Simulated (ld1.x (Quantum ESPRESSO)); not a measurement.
# Copper: generating and testing a PAW potential, part 2 of 2

Aim: build the potential from the settings below, then test how well it stands in for the atom: other configurations, scattering, ghost states and the plane-wave cutoff that it needs.

ld1.x (Quantum ESPRESSO) 7.5; PBE, scalar-relativistic. Earlier steps stand in the parts before.

## 3. Configuration tests

Contents of Cu.test.in:

```
 &input
   title='Cu', zed=29., rel=1, dft='PBE', iswitch=2,
   config='[Ar] 3d10 4s1 4p0'
 /
 &test
   file_pseudo='Cu.UPF', nconf=8,
   configts(1)='3p6 3d10 4s1 4p0',
   configts(2)='3p6 3d10 4s0 4p0',
   configts(3)='3p6 3d9 4s0 4p0',
   configts(4)='3p6 3d8 4s0 4p0',
   configts(5)='3p6 3d10 4s0 4p1',
   configts(6)='3p6 3d7 4s0 4p0',
   configts(7)='3p6 3d9 4s2 4p0',
   configts(8)='3p6 3d9 4s1 4p0'
 /
```

Run with:

```bash
ld1.x < Cu.test.in > Cu.test.out
```

Cu.test.out, the pseudopotential blocks, each with the warnings that came before it:

```text
     ---------------------- Testing the pseudopotential ----------------------

     Cu
     scalar relativistic calculation

     atomic number is 29.00   valence charge is 17.00
     dft =SLA  PW   PBX  PBC   lsd =0 sic =0 latt =0  beta=0.20 tr2=1.0E-14
     mesh =1199 r(mesh) = 100.25372 xmin = -7.00 dx = 0.01250

     n l     nl             e AE (Ry)        e PS (Ry)    De AE-PS (Ry)
     2 1     3P   1( 6.00)       -5.30241       -5.30248        0.00006
     3 2     3D   1(10.00)       -0.37027       -0.37032        0.00006
     1 0     4S   1( 1.00)       -0.33878       -0.33881        0.00003
     3 1     4P   1( 0.00)       -0.05121       -0.05124        0.00004

     eps = 6.9E-15  iter =  6

     Etot =   -3309.701531 Ry,   -1654.850765 Ha,  -45030.783357 eV
     Etotps =  -397.957723 Ry,    -198.978862 Ha,   -5414.490661 eV

     Ekin =     369.168501 Ry,     184.584250 Ha,    5022.793334 eV
     Encl =    -906.313113 Ry,    -453.156557 Ha,  -12331.018095 eV
     Ehrt =     274.257620 Ry,     137.128810 Ha,    3731.465018 eV
     Ecxc =    -135.070731 Ry,     -67.535366 Ha,   -1837.730918 eV

     ---------------------- End of pseudopotential test ----------------------

     ---------------------- Testing the pseudopotential ----------------------

     Cu
     scalar relativistic calculation

     atomic number is 29.00   valence charge is 17.00
     dft =SLA  PW   PBX  PBC   lsd =0 sic =0 latt =0  beta=0.20 tr2=1.0E-14
     mesh =1199 r(mesh) = 100.25372 xmin = -7.00 dx = 0.01250

     n l     nl             e AE (Ry)        e PS (Ry)    De AE-PS (Ry)
     2 1     3P   1( 6.00)       -5.93825       -5.93823       -0.00002
     3 2     3D   1(10.00)       -1.00387       -1.00365       -0.00022
     1 0     4S   1( 0.00)       -0.87409       -0.87178       -0.00231
     3 1     4P   1( 0.00)       -0.48142       -0.48116       -0.00025

     eps = 9.4E-15  iter = 10

     Etot =   -3309.102669 Ry,   -1654.551334 Ha,  -45022.635421 eV
     Etotps =  -397.359453 Ry,    -198.679727 Ha,   -5406.350782 eV
     dEtot_ae =       0.598862 Ry
     dEtot_ps =       0.598270 Ry,   Delta E=       0.000592 Ry

     Ekin =     368.332917 Ry,     184.166458 Ha,    5011.424635 eV
     Encl =    -894.686278 Ry,    -447.343139 Ha,  -12172.826937 eV
     Ehrt =     263.757022 Ry,     131.878511 Ha,    3588.597105 eV
     Ecxc =    -134.763115 Ry,     -67.381557 Ha,   -1833.545586 eV

     ---------------------- End of pseudopotential test ----------------------

     ---------------------- Testing the pseudopotential ----------------------

     Cu
     scalar relativistic calculation

     atomic number is 29.00   valence charge is 17.00
     dft =SLA  PW   PBX  PBC   lsd =0 sic =0 latt =0  beta=0.20 tr2=1.0E-14
     mesh =1199 r(mesh) = 100.25372 xmin = -7.00 dx = 0.01250

     n l     nl             e AE (Ry)        e PS (Ry)    De AE-PS (Ry)
     2 1     3P   1( 6.00)       -7.17487       -7.17873        0.00385
     3 2     3D   1( 9.00)       -2.17762       -2.18069        0.00307
     1 0     4S   1( 0.00)       -1.64243       -1.64119       -0.00124
     3 1     4P   1( 0.00)       -1.12816       -1.12875        0.00059

     eps = 1.6E-15  iter =  9

     Etot =   -3307.534761 Ry,   -1653.767381 Ha,  -45001.302955 eV
     Etotps =  -395.790372 Ry,    -197.895186 Ha,   -5385.002338 eV
     dEtot_ae =       2.166770 Ry
     dEtot_ps =       2.167352 Ry,   Delta E=      -0.000582 Ry

     Ekin =     366.520596 Ry,     183.260298 Ha,    4986.766747 eV
     Encl =    -873.430576 Ry,    -436.715288 Ha,  -11883.628375 eV
     Ehrt =     244.852496 Ry,     122.426248 Ha,    3331.387916 eV
     Ecxc =    -133.732887 Ry,     -66.866444 Ha,   -1819.528626 eV

     ---------------------- End of pseudopotential test ----------------------

     ---------------------- Testing the pseudopotential ----------------------

     Cu
     scalar relativistic calculation

     atomic number is 29.00   valence charge is 17.00
     dft =SLA  PW   PBX  PBC   lsd =0 sic =0 latt =0  beta=0.20 tr2=1.0E-14
     mesh =1199 r(mesh) = 100.25372 xmin = -7.00 dx = 0.01250

     n l     nl             e AE (Ry)        e PS (Ry)    De AE-PS (Ry)
     2 1     3P   1( 6.00)       -8.65850       -8.67079        0.01230  !
     3 2     3D   1( 8.00)       -3.59499       -3.60593        0.01094  !
     1 0     4S   1( 0.00)       -2.53770       -2.54327        0.00557  !
     3 1     4P   1( 0.00)       -1.91536       -1.92546        0.01009  !

     eps = 8.3E-15  iter = 16

     Etot =   -3304.666857 Ry,   -1652.333428 Ha,  -44962.283127 eV
     Etotps =  -392.915705 Ry,    -196.457853 Ha,   -5345.890512 eV
     dEtot_ae =       5.034674 Ry
     dEtot_ps =       5.042018 Ry,   Delta E=      -0.007344 Ry

     Ekin =     363.002016 Ry,     181.501008 Ha,    4938.894035 eV
     Encl =    -846.973646 Ry,    -423.486823 Ha,  -11523.663510 eV
     Ehrt =     223.421568 Ry,     111.710784 Ha,    3039.805295 eV
     Ecxc =    -132.365644 Ry,     -66.182822 Ha,   -1800.926332 eV

     ---------------------- End of pseudopotential test ----------------------

     ---------------------- Testing the pseudopotential ----------------------

     Cu
     scalar relativistic calculation

     atomic number is 29.00   valence charge is 17.00
     dft =SLA  PW   PBX  PBC   lsd =0 sic =0 latt =0  beta=0.20 tr2=1.0E-14
     mesh =1199 r(mesh) = 100.25372 xmin = -7.00 dx = 0.01250

     n l     nl             e AE (Ry)        e PS (Ry)    De AE-PS (Ry)
     2 1     3P   1( 6.00)       -5.46003       -5.46025        0.00022
     3 2     3D   1(10.00)       -0.52571       -0.52573        0.00002
     1 0     4S   1( 0.00)       -0.44612       -0.44471       -0.00141
     3 1     4P   1( 1.00)       -0.12603       -0.12599       -0.00004

     eps = 7.3E-15  iter = 12

     Etot =   -3309.397502 Ry,   -1654.698751 Ha,  -45026.646835 eV
     Etotps =  -397.654182 Ry,    -198.827091 Ha,   -5410.360763 eV
     dEtot_ae =       0.304029 Ry
     dEtot_ps =       0.303542 Ry,   Delta E=       0.000487 Ry

     Ekin =     368.601982 Ry,     184.300991 Ha,    5015.085445 eV
     Encl =    -902.923216 Ry,    -451.461608 Ha,  -12284.896196 eV
     Ehrt =     271.629593 Ry,     135.814796 Ha,    3695.708884 eV
     Ecxc =    -134.962540 Ry,     -67.481270 Ha,   -1836.258896 eV

     ---------------------- End of pseudopotential test ----------------------

     Warning: n=3, l=2 expected 0 nodes, found 1
     ---------------------- Testing the pseudopotential ----------------------

     Cu
     scalar relativistic calculation

     atomic number is 29.00   valence charge is 17.00
     dft =SLA  PW   PBX  PBC   lsd =0 sic =0 latt =0  beta=0.20 tr2=1.0E-14
     mesh =1199 r(mesh) = 100.25372 xmin = -7.00 dx = 0.01250

     n l     nl             e AE (Ry)        e PS (Ry)    De AE-PS (Ry)
     2 1     3P   1( 6.00)      -10.33679      -10.36370        0.02691  !
     3 2     3D   1( 7.00)       -5.21378       -5.23895        0.02516  !
     1 0     4S   1( 0.00)       -3.53893       -3.55484        0.01591  !
     3 1     4P   1( 0.00)       -2.81949       -2.85557        0.03608  !

     eps = 1.1E-15  iter = 11

     Etot =   -3300.278327 Ry,   -1650.139164 Ha,  -44902.574139 eV
     Etotps =  -388.509356 Ry,    -194.254678 Ha,   -5285.939076 eV
     dEtot_ae =       9.423204 Ry
     dEtot_ps =       9.448367 Ry,   Delta E=      -0.025164 Ry

     Ekin =     357.472780 Ry,     178.736390 Ha,    4863.664950 eV
     Encl =    -815.861800 Ry,    -407.930900 Ha,  -11100.365288 eV
     Ehrt =     200.590201 Ry,     100.295100 Ha,    2729.168712 eV
     Ecxc =    -130.710537 Ry,     -65.355268 Ha,   -1778.407450 eV

     ---------------------- End of pseudopotential test ----------------------

     ---------------------- Testing the pseudopotential ----------------------

     Cu
     scalar relativistic calculation

     atomic number is 29.00   valence charge is 17.00
     dft =SLA  PW   PBX  PBC   lsd =0 sic =0 latt =0  beta=0.20 tr2=1.0E-14
     mesh =1199 r(mesh) = 100.25372 xmin = -7.00 dx = 0.01250

     n l     nl             e AE (Ry)        e PS (Ry)    De AE-PS (Ry)
     2 1     3P   1( 6.00)       -5.68196       -5.68234        0.00038
     3 2     3D   1( 9.00)       -0.69958       -0.69992        0.00034
     1 0     4S   1( 2.00)       -0.42717       -0.42699       -0.00018
     3 1     4P   1( 0.00)       -0.08609       -0.08552       -0.00056

     eps = 2.5E-15  iter = 17

     Etot =   -3309.556741 Ry,   -1654.778371 Ha,  -45028.813395 eV
     Etotps =  -397.812874 Ry,    -198.906437 Ha,   -5412.519881 eV
     dEtot_ae =       0.144790 Ry
     dEtot_ps =       0.144850 Ry,   Delta E=      -0.000060 Ry

     Ekin =     369.150449 Ry,     184.575224 Ha,    5022.547720 eV
     Encl =    -900.957009 Ry,    -450.478505 Ha,  -12258.144586 eV
     Ehrt =     268.581044 Ry,     134.290522 Ha,    3654.231263 eV
     Ecxc =    -134.587357 Ry,     -67.293679 Ha,   -1831.154278 eV

     ---------------------- End of pseudopotential test ----------------------

     ---------------------- Testing the pseudopotential ----------------------

     Cu
     scalar relativistic calculation

     atomic number is 29.00   valence charge is 17.00
     dft =SLA  PW   PBX  PBC   lsd =0 sic =0 latt =0  beta=0.20 tr2=1.0E-14
     mesh =1199 r(mesh) = 100.25372 xmin = -7.00 dx = 0.01250

     n l     nl             e AE (Ry)        e PS (Ry)    De AE-PS (Ry)
     2 1     3P   1( 6.00)       -6.37323       -6.37438        0.00116
     3 2     3D   1( 9.00)       -1.38593       -1.38689        0.00096
     1 0     4S   1( 1.00)       -0.99920       -0.99977        0.00057
     3 1     4P   1( 0.00)       -0.56486       -0.56464       -0.00022

     eps = 5.6E-15  iter = 13

     Etot =   -3308.850568 Ry,   -1654.425284 Ha,  -45019.205425 eV
     Etotps =  -397.106402 Ry,    -198.553201 Ha,   -5402.907839 eV
     dEtot_ae =       0.850962 Ry
     dEtot_ps =       0.851322 Ry,   Delta E=      -0.000359 Ry

     Ekin =     368.353847 Ry,     184.176924 Ha,    5011.709408 eV
     Encl =    -888.546594 Ry,    -444.273297 Ha,  -12089.292279 eV
     Ehrt =     257.265794 Ry,     128.632897 Ha,    3500.279443 eV
     Ecxc =    -134.179449 Ry,     -67.089725 Ha,   -1825.604411 eV

     ---------------------- End of pseudopotential test ----------------------
```

Energies count from the reference configuration 3p6 3d10 4s1 4p0; the error is all-electron less pseudo. A star marks tests that logged a warning.

| valence configuration | charge | ΔE all-electron (eV) | error AE − PS (meV) |
| --- | --- | --- | --- |
| 3p6 3d10 4s0 4p0 | +1 | 8.148 | +8.1 |
| 3p6 3d9 4s0 4p0 | +2 | 29.480 | -7.9 |
| 3p6 3d8 4s0 4p0 | +3 | 68.500 | -100 |
| 3p6 3d10 4s0 4p1 | 0 | 4.137 | +6.6 |
| 3p6 3d7 4s0 4p0 * | +4 | 128.209 | -342 |
| 3p6 3d9 4s2 4p0 | 0 | 1.970 | -0.8 |
| 3p6 3d9 4s1 4p0 | +1 | 11.578 | -4.9 |

## 4. Logarithmic derivatives

Taken from the files of the generation run. The phase is arctan(r·u′/u) with u = r·R, unwrapped, with energies in Ry. A pole is an energy at which the radial function vanishes at the test radius. The pseudo phase is shifted by a multiple of π to meet the all-electron one at the reference energy. Levels narrower than the energy grid can be missing from the poles. The last column is the largest difference on the grid between −1 and +1 Ry.

| channel | radius (bohr) | reference (Ry) | poles AE | poles PS | window around the reference with phases within 0.05 rad (Ry) | largest difference near zero (rad) |
| --- | --- | --- | --- | --- | --- | --- |
| s | 2.46 | -0.34 | 1.64 | -2.17, 1.65 | above -2.1 | 0.001 |
| p | 2.46 | -0.05 | -5.29, 2.77 | -5.29, 2.77 | the whole range | 0.000 |
| d | 2.46 | -0.37 | -0.24, 4.79 | -0.24, 4.79 | the whole range | 0.001 |

Phases (rad) along the scan:

```
E (Ry)    s AE    s PS    p AE    p PS
 -7.00   1.408   4.549   1.412   1.412
 -6.48   1.401   4.541   1.405   1.405
 -5.96   1.392   4.533   1.395   1.395
 -5.44   1.382   4.522   1.370   1.370
 -4.92   1.370   4.510  -1.753  -1.753
 -4.40   1.356   4.496  -1.769  -1.769
 -3.88   1.338   4.477  -1.784  -1.784
 -3.36   1.315   4.453  -1.802  -1.802
 -2.84   1.283   4.419  -1.825  -1.825
 -2.32   1.237   4.349  -1.855  -1.855
 -1.80   1.162   1.172  -1.898  -1.898
 -1.28   1.016   1.020  -1.964  -1.964
 -0.76   0.633   0.634  -2.080  -2.080
 -0.24  -0.446  -0.446  -2.336  -2.336
  0.28  -1.174  -1.173  -3.052  -3.052
  0.80  -1.412  -1.411  -4.024  -4.024
  1.32  -1.524  -1.523  -4.413  -4.413
  1.84  -1.595  -1.594  -4.574  -4.574
  2.36  -1.651  -1.650  -4.663  -4.663
  2.88  -1.703  -1.702  -4.724  -4.724
  3.40  -1.762  -1.761  -4.774  -4.774
  3.92  -1.841  -1.840  -4.822  -4.822
  4.44  -1.970  -1.970  -4.874  -4.875
  4.96  -2.245  -2.245  -4.943  -4.945
```

## 5. Cutoff and ghost test in a Bessel basis

This step uses the generator's waves and projectors in a separate script. Basis: spherical Bessel functions vanishing at 20 bohr, q² up to the cutoff; potential fixed at the reference.

All-electron valence levels (Ry): 4s -0.3388, 3p -5.3024, 4p -0.0512, 3d -0.3703. The lowest levels of each channel (Ry) by cutoff; the last column sums, over occupied levels, occupation times the distance from the level at 400 Ry. A positive value at high cutoff is not a bound level.

```
cutoff (Ry)     s #1     s #2     p #1     p #2     d #1    f #1  Σ f·Δε (mRy)
          8  -0.3387   0.0080  -1.8387  -0.0028   0.0628  0.1121       25113.7
         15  -0.3388   0.0080  -3.7652  -0.0232   0.0625  0.1121       13551.6
         25  -0.3388   0.0077  -4.8393  -0.0363   0.0518  0.1121        6999.9
         40  -1.8021  -0.3388  -5.2236  -0.0438  -0.3432  0.1121         744.5
         60  -2.1378  -0.3388  -5.2979  -0.0481  -0.3695  0.1121          35.2
         90  -2.1782  -0.3388  -5.3014  -0.0509  -0.3702  0.1121           7.1
        120  -2.1794  -0.3388  -5.3023  -0.0511  -0.3702  0.1121           1.4
        140  -2.1794  -0.3388  -5.3023  -0.0511  -0.3703  0.1121           0.9
        180  -2.1794  -0.3388  -5.3024  -0.0511  -0.3703  0.1121           0.3
        400  -2.1794  -0.3388  -5.3024  -0.0512  -0.3703  0.1121           0.0
```

The sum stays within 10 mRy from 90 Ry and within 1 mRy from 140 Ry. The sum leaves out empty levels, which can need more. Ghost test: ghost state, bound below the all-electron valence or empty levels of the same l: s at -29.7 eV.

## 6. Results

This closing draws on all 2 parts.

| quantity | value |
| --- | --- |
| cutoffs for 10 and 1 mRy, occupied levels | 90 Ry and 140 Ry |
| bound ghosts | s at -29.65 eV |
| largest test error (AE − PS) | -342 meV, for 3p6 3d7 4s0 4p0 (this test logged a warning) |
| largest phase difference near zero energy, channels read | 0.001 rad |
| lowest eigenvalue of the overlap (Bessel basis) | 0.245 (p) |

In words: It has a bound ghost (s), a state that the atom doesn't have, and that rules the file out. The worst unpolarised test, 3p6 3d7 4s0 4p0, is off by 342 meV on 128.2 eV; by total energies transferability rates as fair for so large an energy. That test lies far up in energy; among those under 40 eV, nearer to bonding, the largest error is 8.1 meV. The potential is hard: the looser tolerance needs 90 Ry. The slowest occupied level is 3p: taken alone it needs 90 Ry to come within 1 mRy, against 55 Ry for 3d. Near zero energy the phases of the channels with partial waves agree within 0.001 rad. The pseudo curves have a pole with no partner nearby in the atom's: s at -2.17 Ry.

Timing: the calculation behind this took 2.1 s on one thread of Arm Neoverse V1. The machine was shared with other jobs.
